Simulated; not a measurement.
Debugging a comparison of dispersion corrections of C2H10AsBSi, SMILES CB([AsH2])C[SiH3] (the Python package of the program (0.2.0)).

Script `run_disp.py`:
```python
import dft as az
from ase import Atoms

atoms = Atoms(['C', 'B', 'As', 'C', 'Si', 'H', 'H', 'H', 'H', 'H', 'H', 'H', 'H', 'H', 'H'], positions=[
    (-0.8941, 1.1885, -1.2596),
    (-0.7917, 0.18, -0.034),
    (-2.0796, 0.3889, 1.5359),
    (0.2653, -1.0113, -0.0391),
    (2.0042, -0.3371, 0.0937),
    (-1.9156, 1.1414, -1.6897),
    (-0.1569, 0.9202, -2.0443),
    (-0.6917, 2.2198, -0.9046),
    (-0.9272, 0.2068, 2.5773),
    (-2.4393, -1.1328, 1.5224),
    (0.0796, -1.6789, 0.8271),
    (0.1617, -1.5979, -0.9751),
    (2.2923, 0.5286, -1.0595),
    (2.9587, -1.4552, 0.1137),
    (4.63932, 0.95493, 2.90376),
])
c2h10asbsi = az.Crystal.molecule_from_ase(atoms)

job = c2h10asbsi.calculation().basis(gaussian='def2-SVP')
for name in ['b3lyp', 'r2scan']:
    for correction in ('d3bj', 'd4'):
        rep = job.functional(name, dispersion=correction).run().report
        print(f'{name:8s} {correction:5s} total {rep["free_energy_ev"]:.5f} eV, of which dispersion {1000 * rep["dispersion"]["energy"]["ev"]:.2f} meV')
```

`python run_disp.py` gives:
```text
b3lyp    d3bj  total -71617.42785 eV, of which dispersion -675.06 meV
b3lyp    d4    total -71617.35897 eV, of which dispersion -606.17 meV
DeckWarning: the engine holds no damping parameters fitted to this dispersion correction and functional, so the run takes those fitted to r2scan beside the three-body term, which d3bj leaves out (hamiltonian.dispersion, under Limitations)
r2scan   d3bj  total -71612.25436 eV, of which dispersion -115.77 meV
r2scan   d4    total -71612.23657 eV, of which dispersion -97.98 meV
```
(Warnings from the package without file and line.)

The script ran to its end, but the result can't be trusted. Why?

The fault: one atom is pulled far from the rest. The change:

```diff
--- before
+++ after
@@ -18,3 +18,3 @@
     (2.9587, -1.4552, 0.1137),
-    (4.63932, 0.95493, 2.90376),
+    (2.1342, 0.4393, 1.3358),
 ])
```

After the fix:

Output of `python run_disp.py`:
```text
b3lyp    d3bj  total -71622.82605 eV, of which dispersion -675.46 meV
b3lyp    d4    total -71622.75235 eV, of which dispersion -601.76 meV
DeckWarning: the engine holds no damping parameters fitted to this dispersion correction and functional, so the run takes those fitted to r2scan beside the three-body term, which d3bj leaves out (hamiltonian.dispersion, under Limitations)
r2scan   d3bj  total -71617.57311 eV, of which dispersion -115.35 meV
r2scan   d4    total -71617.55452 eV, of which dispersion -96.77 meV
```
(Warnings from the package without file and line.)

Total energies depend on the basis set; only differences at equal settings carry meaning. The geometry is a force-field or estimated start, not a minimum of this method, and the basis set is short of its limit. D4 holds the three-body term, and d3bj doesn't. b3lyp holds the VWN-RPA fit, as in Gaussian; the form of ORCA and Turbomole is b3lyp5. A dispersion term here runs with damping parameters fitted for another variant or functional. It ran for 35 s on 1 thread of Arm Neoverse V1, with other jobs on the host, peak memory 0.42 GiB.
